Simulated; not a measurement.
# PC3: from a guess to a relaxed structure, part 2 of 2

Aim: relax a trial structure of PC3 and see where it ends.

DFT PBE, scalar-relativistic, plane waves, PAW.

### Step 6. Relaxation on the finer mesh

The end of the coarse run is made exact in the group found at a tolerance of 0.06 Å and reduced to its primitive cell.

The input, input.yaml:

```yaml
crystal:
  lattice:
    - [0.0, 2.5385155207, 2.5385155207]
    - [2.5385155207, 0.0, 2.5385155207]
    - [2.5385155207, 2.5385155207, 0.0]
  atoms:
    - { symbol: P, position: [0.0, 0.0, 0.0] }
    - { symbol: C, position: [0.5, 0.5, 0.5] }
    - { symbol: C, position: [0.25, 0.25, 0.25] }
    - { symbol: C, position: [0.75, 0.75, 0.75] }
basis:
  ecutwfc: 420
kpoints:
  mp_grid: { grid: [16, 16, 16] }
hamiltonian:
  xc: pbe
scf:
  occupations: { method: gaussian, width: 0.1 }
output:
  forces: true
  stress: true
  eigenvalues: true
  write_density: true
  write_potential: true
  elf: true
  volumetric_format: npy
relax:
  adjacent_minimum: "off"
  f_tol: 0.01
  max_steps: 80
  cell: { stress_tol: 0.05 }
```

Started as:

```console
dft run input.yaml --threads 1 --pin off --max-ram 2560MiB --backend cpu --events-out ev --progress --plain --runs-dir out
```

Log:

```text
Warning: RAYON_NUM_THREADS=1 ignored (pool sized by the plan → 1); use --threads N
Engine: dft, x86_64-unknown-linux-gnu
Pseudopotentials: kind: paw
Pseudopotential: P, paw, valence charge 5, recommended cutoff 420 eV (normal), P.paw
Pseudopotential: C, paw, valence charge 4, recommended cutoff 420 eV (normal), C.paw
Functional definition: PBE
  parameter kappa = 0.804
  parameter beta = 0.06672455060314922
  exchange = pbe_x(kappa = kappa, mu = beta*pi^2/3)
  correlation = pbe_c(beta = beta)
Crystal: 4 atoms, lattice volume = 32.717 Å³
Basis set: ecut = 420 eV, 609 PW (Γ), exchange–correlation on 48×48×48 points (8 copies of the dense FFT grid, shifted against one another)
Bands: 13, of which v1, the nominal top of the filled ones, is band 9 counted from 1 (8 counted from 0)
Symmetry: 48 space group operations
Space group: Fm-3m (ITA 225), of the structure as read, at distance tolerance 3.2e-5 Å
k-points: 145 of 4096
Non-local potential: P, projectors of the file, l = 0: 2, l = 1: 2, l = 2: 2
Non-local potential: C, projectors of the file, l = 0: 2, l = 1: 2, l = 2: 1
PAW form: soft (Blöchl's): semilocal exchange-correlation on the pseudo side does not see the compensation charge
PAW one-centre angular grid: P, 110 points (default); XC on 64 Gauss nodes
PAW one-centre angular grid: C, 110 points (default); XC on 64 Gauss nodes
Initial density: superposition of atomic densities (neutral atoms: chi_scale 0, normalization atom), corrected by the library's trained network
Initial wavefunctions: pseudopotential atomic-orbital guess
Functional: x = pbe(κ = 0.804, μ = 0.2195149727645171), c = pbe(β = 0.06672455060314922)
SCF iter   1: F=—  HF=-1495.349504 eV  |F-HF|=—  |Δ(HF+E_count)|=         —  Δρ=4.07e-3  dr2=4.32e-3  ethr=1.77e-3  ⟨swp⟩=5.2  Hψ=24902  notcnv=0  defer=13
automatic band count: the SCF goes on with 17 bands, as 13 were too few: the levels above may hold too much charge
preconditioner: auto → none  [metal: Δε(μ)=0.033 eV  Ē_g=12.454 eV  σ=0.100 eV  W_gap=0.18  n_scr=8 (ndim 8)  ℏωp=26.8 eV  f_vac=0.000  D(μ)=1.53/eV (n_scr^D=14)  sad-step TF]
SCF iter   2: F=—  HF=-1495.348971 eV  |F-HF|=—  |Δ(HF+E_count)|=   5.33e-4  Δρ=2.47e-3  dr2=1.72e-3  ethr=2.54e-5  ⟨swp⟩=1.1  Hψ=3666  notcnv=0  defer=36
SCF iter   3: F=—  HF=-1495.348918 eV  |F-HF|=—  |Δ(HF+E_count)|=   5.25e-5  Δρ=5.03e-4  dr2=1.24e-4  ethr=1.01e-5  ⟨swp⟩=2.0  Hψ=3273  notcnv=0  defer=36
SCF iter   4: F=—  HF=-1495.348897 eV  |F-HF|=—  |Δ(HF+E_count)|=   2.10e-5  Δρ=2.01e-4  dr2=1.84e-5  ethr=7.29e-7  ⟨swp⟩=1.0  Hψ=2287  notcnv=0  defer=36
SCF iter   5: F=—  HF=-1495.348906 eV  |F-HF|=—  |Δ(HF+E_count)|=   8.96e-6  Δρ=8.55e-6  dr2=1.46e-8  ethr=1.08e-7  ⟨swp⟩=1.2  Hψ=2395  notcnv=0  defer=36
SCF iter   6: F=-1495.348906 eV  HF=-1495.348906 eV  |F-HF|=1.75e-10  |Δ(HF+E_count)|=   1.27e-8  Δρ=8.88e-7  dr2=2.73e-10  ethr=8.62e-11  ⟨swp⟩=8.7  Hψ=13741  notcnv=0
SCF 1 converged in 6 iterations: F = -1495.348906 eV  dr2 = 2.73e-10
relax step   1: F+E_penalty+E_count = -1495.34890637 eV  Δ(F+E_penalty+E_count) = +0.000e0 eV  max|allowed force component| = 2.660e-17 eV/Å  Δτ_max = 0.0000 Å  P = -2.263 GPa  Ω = 32.717 Å³  (6 SCF iters, dr2 threshold 1.00e-7 eV, accepted)
Crystal: 4 atoms, lattice volume = 32.491 Å³
Bands: 17, of which v1, the nominal top of the filled ones, is band 9 counted from 1 (8 counted from 0)
Initial density: handed on by an earlier stage of this run
Initial wavefunctions: those handed on with the density
iter 1 solved again at ethr=1.20e-6 eV; its pass at ethr=3.10e-3 eV (dr2=2.03e-4 eV) is discarded
SCF iter   1: F=—  HF=-1495.351865 eV  |F-HF|=—  |Δ(HF+E_count)|=         —  Δρ=7.43e-4  dr2=1.99e-4  ethr=1.20e-6  ⟨swp⟩=1.4  Hψ=12599  notcnv=0
preconditioner: auto → none  [metal: Δε(μ)=0.018 eV  Ē_g=12.517 eV  σ=0.100 eV  W_gap=0.10  n_scr=8 (ndim 8)  ℏωp=26.9 eV  f_vac=0.000  D(μ)=1.51/eV (n_scr^D=14)]
SCF iter   2: F=—  HF=-1495.351842 eV  |F-HF|=—  |Δ(HF+E_count)|=   2.28e-5  Δρ=3.25e-4  dr2=3.87e-5  ethr=1.17e-6  ⟨swp⟩=1.0  Hψ=2465  notcnv=0
iter 3 did not close the SCF: its close was put off for the readings that it lacked (scf_convergence_deferred on its scf_iter line)
SCF iter   3: F=-1495.351835 eV  HF=-1495.351835 eV  |F-HF|=1.78e-8  |Δ(HF+E_count)|=   6.82e-6  Δρ=2.18e-5  dr2=8.56e-8  ethr=2.27e-7  ⟨swp⟩=1.2  Hψ=2613  notcnv=0
iter 4 did not close the SCF: its close was put off for the readings that it lacked (scf_convergence_deferred on its scf_iter line)
SCF iter   4: F=-1495.351835 eV  HF=-1495.351835 eV  |F-HF|=7.54e-10  |Δ(HF+E_count)|=   3.28e-8  Δρ=2.52e-6  dr2=7.69e-10  ethr=5.04e-10  ⟨swp⟩=2.3  Hψ=3570  notcnv=0
iter 5 did not close the SCF: its close was put off for the readings that it lacked (scf_convergence_deferred on its scf_iter line)
SCF iter   5: F=-1495.351835 eV  HF=-1495.351835 eV  |F-HF|=3.64e-12  |Δ(HF+E_count)|=  9.84e-10  Δρ=2.39e-7  dr2=1.31e-11  ethr=4.52e-12  ⟨swp⟩=2.5  Hψ=3754  notcnv=0
SCF iter   6: F=-1495.351835 eV  HF=-1495.351835 eV  |F-HF|=9.09e-13  |Δ(HF+E_count)|=  9.09e-13  Δρ=1.04e-8  dr2=2.05e-14  ethr=1.00e-12  ⟨swp⟩=3.4  Hψ=8164  notcnv=0
SCF 2 converged in 6 iterations: F = -1495.351835 eV  dr2 = 2.05e-14
relax step   2: F+E_penalty+E_count = -1495.35183500 eV  Δ(F+E_penalty+E_count) = -2.929e-3 eV  max|allowed force component| = 5.320e-17 eV/Å  Δτ_max = 0.0000 Å  P = -1.119 GPa  Ω = 32.491 Å³  energy of the carried Pulay correction = +5.461e-4 eV  (6 SCF iters, dr2 threshold 4.00e-7 eV, accepted)
Crystal: 4 atoms, lattice volume = 32.274 Å³
iter 1 solved again at ethr=1.14e-6 eV; its pass at ethr=3.10e-3 eV (dr2=1.93e-4 eV) is discarded
SCF iter   1: F=—  HF=-1495.353140 eV  |F-HF|=—  |Δ(HF+E_count)|=         —  Δρ=7.28e-4  dr2=1.89e-4  ethr=1.14e-6  ⟨swp⟩=1.4  Hψ=12530  notcnv=0
preconditioner: auto → none  [metal: Δε(μ)=0.013 eV  Ē_g=12.578 eV  σ=0.100 eV  W_gap=0.07  n_scr=8 (ndim 8)  ℏωp=26.9 eV  f_vac=0.000  D(μ)=1.52/eV (n_scr^D=14)]
SCF iter   2: F=—  HF=-1495.353120 eV  |F-HF|=—  |Δ(HF+E_count)|=   2.02e-5  Δρ=3.19e-4  dr2=3.67e-5  ethr=1.11e-6  ⟨swp⟩=1.0  Hψ=2465  notcnv=0
iter 3 did not close the SCF: its close was put off for the readings that it lacked (scf_convergence_deferred on its scf_iter line)
SCF iter   3: F=-1495.353113 eV  HF=-1495.353113 eV  |F-HF|=1.71e-8  |Δ(HF+E_count)|=   6.50e-6  Δρ=2.13e-5  dr2=8.05e-8  ethr=2.16e-7  ⟨swp⟩=1.1  Hψ=2608  notcnv=0
iter 4 did not close the SCF: its close was put off for the readings that it lacked (scf_convergence_deferred on its scf_iter line)
SCF iter   4: F=-1495.353113 eV  HF=-1495.353113 eV  |F-HF|=7.24e-10  |Δ(HF+E_count)|=   3.03e-8  Δρ=2.49e-6  dr2=7.50e-10  ethr=4.74e-10  ⟨swp⟩=2.3  Hψ=3564  notcnv=0
iter 5 did not close the SCF: its close was put off for the readings that it lacked (scf_convergence_deferred on its scf_iter line)
SCF iter   5: F=-1495.353113 eV  HF=-1495.353113 eV  |F-HF|=3.87e-12  |Δ(HF+E_count)|=  9.39e-10  Δρ=2.36e-7  dr2=1.26e-11  ethr=4.41e-12  ⟨swp⟩=2.5  Hψ=3746  notcnv=0
SCF iter   6: F=-1495.353113 eV  HF=-1495.353113 eV  |F-HF|=4.55e-13  |Δ(HF+E_count)|=  1.59e-12  Δρ=1.01e-8  dr2=1.73e-14  ethr=1.00e-12  ⟨swp⟩=3.4  Hψ=8152  notcnv=0
SCF 3 converged in 6 iterations: F = -1495.353113 eV  dr2 = 1.73e-14
relax step   3: F+E_penalty+E_count = -1495.35311335 eV  Δ(F+E_penalty+E_count) = -1.278e-3 eV  max|allowed force component| = 7.401e-17 eV/Å  Δτ_max = 0.0000 Å  P = +0.023 GPa  Ω = 32.274 Å³  energy of the carried Pulay correction = +1.077e-3 eV  (6 SCF iters, dr2 threshold 4.00e-7 eV, accepted)
Initial wavefunctions: pseudopotential atomic-orbital guess (no wavefunctions were taken with the density)
iter 1 solved again at ethr=2.53e-7 eV; its pass at ethr=3.10e-3 eV (dr2=4.29e-5 eV) is discarded
SCF iter   1: F=—  HF=-1495.352123 eV  |F-HF|=—  |Δ(HF+E_count)|=         —  Δρ=5.64e-5  dr2=1.74e-7  ethr=2.53e-7  ⟨swp⟩=2.4  Hψ=18903  notcnv=0
preconditioner: auto → none  [metal: Δε(μ)=0.014 eV  Ē_g=12.578 eV  σ=0.100 eV  W_gap=0.08  n_scr=8 (ndim 8)  ℏωp=26.9 eV  f_vac=0.000  D(μ)=1.52/eV (n_scr^D=14)]
SCF iter   2: F=—  HF=-1495.352135 eV  |F-HF|=—  |Δ(HF+E_count)|=   1.17e-5  Δρ=2.79e-5  dr2=3.23e-8  ethr=1.02e-9  ⟨swp⟩=2.1  Hψ=3660  notcnv=0
SCF iter   3: F=—  HF=-1495.352135 eV  |F-HF|=—  |Δ(HF+E_count)|=   1.01e-7  Δρ=3.02e-6  dr2=4.26e-10  ethr=1.90e-10  ⟨swp⟩=2.0  Hψ=3704  notcnv=0
iter 4 did not close the SCF: its close was put off for the readings that it lacked (scf_convergence_deferred on its scf_iter line)
SCF iter   4: F=-1495.352135 eV  HF=-1495.352135 eV  |F-HF|=2.27e-13  |Δ(HF+E_count)|=   1.39e-9  Δρ=1.53e-7  dr2=3.30e-12  ethr=2.50e-12  ⟨swp⟩=2.2  Hψ=3639  notcnv=0
iter 5 did not close the SCF: its close was put off for the readings that it lacked (scf_convergence_deferred on its scf_iter line)
SCF iter   5: F=-1495.352135 eV  HF=-1495.352135 eV  |F-HF|=0.00e0  |Δ(HF+E_count)|=  1.14e-12  Δρ=1.33e-8  dr2=1.96e-14  ethr=1.00e-12  ⟨swp⟩=1.0  Hψ=2465  notcnv=0
iter 6 did not close the SCF: its close was put off for the readings that it lacked (scf_convergence_deferred on its scf_iter line)
SCF iter   6: F=-1495.352135 eV  HF=-1495.352135 eV  |F-HF|=2.27e-13  |Δ(HF+E_count)|=    0.00e0  Δρ=1.12e-9  dr2=2.28e-16  ethr=1.00e-12  ⟨swp⟩=1.0  Hψ=2465  notcnv=0
iter 7 did not close the SCF: its close was put off for the readings that it lacked (scf_convergence_deferred on its scf_iter line)
SCF iter   7: F=-1495.352135 eV  HF=-1495.352135 eV  |F-HF|=4.55e-13  |Δ(HF+E_count)|=    0.00e0  Δρ=2.08e-10  dr2=1.18e-17  ethr=1.00e-12  ⟨swp⟩=1.0  Hψ=2465  notcnv=0
SCF iter   8: F=-1495.352135 eV  HF=-1495.352135 eV  |F-HF|=0.00e0  |Δ(HF+E_count)|=    0.00e0  Δρ=1.56e-11  dr2=2.97e-20  ethr=1.00e-12  ⟨swp⟩=1.1  Hψ=5532  notcnv=0
SCF 4 converged in 8 iterations: F = -1495.352135 eV  dr2 = 2.97e-20
relax step   4: F+E_penalty+E_count = -1495.35213504 eV  Δ(F+E_penalty+E_count) = +9.783e-4 eV  max|allowed force component| = 6.592e-17 eV/Å  Δτ_max = 0.0000 Å  P = -0.033 GPa  Ω = 32.274 Å³  stress off target by 3.32e-2 GPa  SCF on the basis re-selected at this cell (its energy is not comparable with the rows above)  (8 SCF iters)
basis re-selected at this cell: Δ(F+E_penalty+E_count) = +9.783e-4 eV, ΔP = -0.057 GPa vs the last step (what re-selecting the basis moved, of the pressure what is left beyond the Pulay correction that the steps carried, after the strain that the cell walked since its last selection, with what the two solves' SCF thresholds leave and, on support functions, any second-order correction that the steps lacked; it is no measure of the basis error at this ecutwfc). This SCF's stress stands 3.32e-2 GPa from its target on what of the cell is left free (relax.cell.stress_tol is 5.00e-2 GPa) and its largest allowed force component is 6.59e-17 eV/Å (relax.f_tol is 1.00e-2 eV/Å): within both
SCF converged after 8 iterations
Free energy (F): -1495.352135 eV
Harris-Foulkes:  -1495.352135 eV  (|F-HF|=0.00e0)
Internal energy: -1495.344513 eV  (E = F + TS)
E sigma→0 (E₀):  -1495.348324 eV
Entropy (-TS):   -0.007622 eV (-1.906 meV/atom)
Fermi energy:    12.220847 eV
--- Per-component energies (eV) ---
  E_band       = 87.488996
  E_kinetic    = 313.500960
  E_local      = -130.900187  (includes V_loc(G=0)·N_el)
  E_nonlocal   = 117.161777
  E_hartree    = 22.007696
  E_xc         = -202.573742
  E_vxc        = -235.656083  (∫ρ·V_xc dr)
  E_paw        = -861.464013  (= ΣΔE_a)
  E_vpaw       = -20.632875  (= ΣTr[D̂ρ^β])
  E_aug_tail   = 0.000011  (compensation charges beyond the density's cutoff)
  E_ewald      = -753.077015
  E_smearing   = -0.007622  (= −TS)
  E_closure    = -0.000000  (closes the sum)
  Σ components = -1495.352135   (vs F -1495.352135, Δ=0.00e0)
--- Forces (eV/Å), atoms counted from 1 ---
  atom   1  P     -0.00000000     0.00000000     0.00000000
  atom   2  C      0.00000000    -0.00000000     0.00000000
  atom   3  C     -0.00000000    -0.00000000    -0.00000000
  atom   4  C      0.00000000     0.00000000     0.00000000
  max |Σ_I F_I| component: 1.39e-17 eV/Å
--- Stress (GPa, compression-positive) ---
       -0.033230      -0.000000      -0.000000
       -0.000000      -0.033230      -0.000000
       -0.000000      -0.000000      -0.033230
  P = ⅓ Tr σ = -0.0332 GPa (-0.332 kbar)
--- Band table (eV; the first three rows and the last of 145) ---
  k-point 0: bands = ["-6.6409", "5.9879", "6.9695", "8.4090", "8.4090", "8.4090", "9.0820", "9.0820", "9.0820", "10.5111", "10.5111", "10.5111", "12.0719", "19.7770", "19.7770", "21.1935", "21.1935"]
  k-point 1: bands = ["-6.5806", "5.6699", "6.5917", "8.0267", "8.0936", "8.0936", "9.5019", "9.5019", "10.0550", "10.3192", "10.3817", "10.3817", "12.5844", "19.9897", "19.9897", "21.0027", "21.1728"]
  k-point 2: bands = ["-6.3998", "4.5939", "6.0904", "7.6769", "7.6769", "8.2555", "9.4667", "10.0205", "10.0205", "10.2433", "10.2433", "11.8883", "13.5816", "20.4722", "20.4722", "20.4829", "21.2199"]
  k-point 144: bands = ["-0.3871", "-0.3698", "-0.3698", "-0.1290", "8.7804", "8.7804", "9.0343", "9.9171", "14.3277", "14.8450", "15.7882", "15.7882", "18.1601", "19.3720", "19.5549", "19.5549", "26.6105"]
--- Relaxed structure (3 steps of the walk, 3 accepted, 1 SCFs on fresh bases) ---
  F+E_penalty+E_count = -1495.35213504 eV   max|allowed force component| = 6.592e-17 eV/Å   (the final SCF, on the basis selected at the relaxed cell)
  cell:  # Å, volume = 32.2741 Å³
    - [-6.3055228907082925e-34, 2.527015473838162, 2.527015473838162]
    - [2.527015473838162, -2.7515008977636183e-33, 2.527015473838162]
    - [2.527015473838162, 2.527015473838162, -3.560391207985793e-33]
  atoms:
    - { symbol: P, position: [2.0029047911255768e-35, -1.8349670281212128e-35, -1.652211227204699e-35] }
    - { symbol: C, position: [0.5, 0.5, 0.5] }
    - { symbol: C, position: [0.25, 0.25, 0.25] }
    - { symbol: C, position: [0.75, 0.75, 0.75] }
```

It took 42 s on 1 thread of Intel Xeon at 2.50GHz (Skylake/Cascade Lake), shared host; peak memory 0.39 GiB.

Step by step:

```csv
step,E - E(step 1) (eV/cell),largest force component (eV/Å),pressure (GPa),volume (Å³)
1,0.0000,0.0000,-2.26,32.72
2,-0.0029,0.0000,-1.12,32.49
3,-0.0042,0.0000,0.02,32.27
4,-0.0032,0.0000,-0.03,32.27
```

Step 1 is the start. Step 4 repeats the geometry before it on a plane-wave basis chosen anew for that cell, so its energy need not be comparable with the rows above.

Lengths and angles in the start's conventional setting:

|  | before | after | change |
| --- | --- | --- | --- |
| a (Å) | 5.077 | 5.054 | -0.5 % |
| b (Å) | 5.077 | 5.054 | -0.5 % |
| c (Å) | 5.077 | 5.054 | -0.5 % |
| volume (Å³/atom) | 8.18 | 8.07 | -1.4 % |
| shortest distance (Å) | 2.198 | 2.188 | -0.5 % |
| space group (0.01 Å) | Fm-3m | Fm-3m | same |

Forces and stress were held to the start's 48 operations: a distortion of lower symmetry was not tested.

Axes a, b and c in the maps are those of this run's conventional cell (a, b, c = 5.054, 5.054, 5.054 Å).

Density in a lattice plane of the grid's cell (edges 5.05 and 5.05 Å, at 0.000 of the third edge), which holds P and C.

Ten even steps from '0' (0.03 e/Å³) to '9' (1.50 e/Å³):
```
013432113589998531123431
334322112357875321122343
333221111233433211112233
222211111112221111111222
111111111111111111111111
221111111222222211111112
433211112233333221111233
875321122343334322112357
998531123431013432113589
999632123320002332123699
998531123431013432113589
875321122343334322112357
433211112233333221111233
221111111222222211111112
111111111111111111111111
222211111112221111111222
333221111233433211112233
334322112357875321122343
013432113589998531123431
002332123699999632123320
```
Columns run along the first of these edges and rows up along the second, over one cell in 24 and 20 even steps from the bottom left corner. Atoms in the plane (fractional): P at (0.00, 0.00), P at (0.50, 0.50), C at (0.00, 0.50), C at (0.50, 1.00).

ELF in the same plane.

Ten even steps from ' ' (0.01) to '@' (0.77):
```
    ==####==::--**@@@@**==**@@@@**--::==####==  
--++%%%%**==::::++%%@@@@@@@@@@%%++::::==**%%%%++
##%%%%##++--....::++##%%@@%%##++::....--++##%%%%
++++++==::::......::----==----::......::::==++++
::::::::..........::::::::::::::..........::::::
==----::......::::==++++++++++==::::......::----
@@%%##++::....--++##%%%%##%%%%##++--....::++##%%
@@@@@@%%++::::==**%%%%++--++%%%%**==::::++%%@@@@
==**@@@@**--::==####==      ==####==::--**@@@@**
  --%%@@##--::==##**..      ..**##==::--##@@%%--
==**@@@@**--::==####==      ==####==::--**@@@@**
@@@@@@%%++::::==**%%%%++--++%%%%**==::::++%%@@@@
@@%%##++::....--++##%%%%##%%%%##++--....::++##%%
==----::......::::==++++++++++==::::......::----
::::::::..........::::::::::::::..........::::::
++++++==::::......::----==----::......::::==++++
##%%%%##++--....::++##%%@@%%##++::....--++##%%%%
--++%%%%**==::::++%%@@@@@@@@@@%%++::::==**%%%%++
    ==####==::--**@@@@**==**@@@@**--::==####==  
    ..**##==::--##@@%%--  --%%@@##--::==##**..  
```
Columns run along the first of these edges and rows up along the second, over one cell in 24 and 20 even steps from the bottom left corner. Atoms in the plane (fractional): P at (0.00, 0.00), P at (0.50, 0.50), C at (0.00, 0.50), C at (0.50, 1.00).

Both are smooth fields of the valence electrons: close to the nuclei they are not physical.

The highest ELF values outside the cores: 0.82 in the shell around C, 0.6 Å from C; 0.77 on the P–C line, 0.8 Å from P.

### Step 7. Changed: occupations.method methfessel_paxton, occupations.width 0.025

input.yaml, as its differences from that of step 6:

```diff
@@ -17,11 +17,7 @@
 scf:
-  occupations: { method: gaussian, width: 0.1 }
+  occupations: { method: methfessel_paxton, width: 0.025 }
 output:
   forces: true
+  eigenvalues: true
   stress: true
-  eigenvalues: true
-  write_density: true
-  write_potential: true
-  elf: true
-  volumetric_format: npy
 relax:
```

Started as:

```console
dft run input.yaml --threads 1 --pin off --max-ram 2560MiB --backend cpu --events-out ev --progress --plain --runs-dir out
```

Log, shortened:

```text
Warning: RAYON_NUM_THREADS=1 ignored (pool sized by the plan → 1); use --threads N
[...]
Pseudopotentials: kind: paw
Pseudopotential: P, paw, valence charge 5, recommended cutoff 420 eV (normal), P.paw
Pseudopotential: C, paw, valence charge 4, recommended cutoff 420 eV (normal), C.paw
Functional definition: PBE
[...]
Crystal: 4 atoms, lattice volume = 32.717 Å³
[...]
    - [6.815060093997851e-34, 2.5276276405541074, 2.5276276405541074]
    - [2.5276276405541074, 7.706750199754577e-34, 2.5276276405541074]
    - [2.5276276405541074, 2.5276276405541074, -4.331066227961252e-34]
  atoms:
    - { symbol: P, position: [-2.3807647578853946e-35, 6.396453032077974e-36, 4.013218601207227e-35] }
    - { symbol: C, position: [0.49999999999999994, 0.49999999999999994, 0.49999999999999994] }
    - { symbol: C, position: [0.24999999999999997, 0.24999999999999997, 0.24999999999999997] }
    - { symbol: C, position: [0.75, 0.75, 0.75] }
```

It took 33 s on 1 thread of Intel Xeon at 2.50GHz (Skylake/Cascade Lake), shared host; peak memory 0.38 GiB.

| run | ending | energy change | pressure (GPa) | gap (eV) | force (eV/Å) | cycles | time |
| --- | --- | --- | --- | --- | --- | --- | --- |
| step 6 | converged | 0 | 0.0 | 0.00 | 0.00 | - | 42 s |
| variant | converged | 0.0 meV/atom (σ→0) | 0.0 | 0.00 | 0.00 | 15 | 33 s |

Changing the smearing leaves the energy as it was (0.0 meV/atom).

### Step 8. Summary of results

The summary covers parts 1 to 2. Changes of volume or cell count from the first structure of part 1.

| quantity | value |
| --- | --- |
| symmetry at the end (tolerance 0.05 Å) | space group Fm-3m (No. 225) |
| conventional cell | a = 5.054 Å, b = 5.054 Å, c = 5.054 Å, α = 90.00°, β = 90.00°, γ = 90.00° |
| volume | 8.07 Å³/atom |
| energy over the elements, black P | +3.29 eV/atom |
| gap on the mesh | none (metal) |

In words: The space group Fm-3m (No. 225) is kept, and the volume per atom shrinks by 56.6 % from the first guess. With a positive formation energy it can't be a ground state. No finished test with a distortion of lower symmetry is shown, so the end may be a saddle point. Other magnetic orders were not searched.
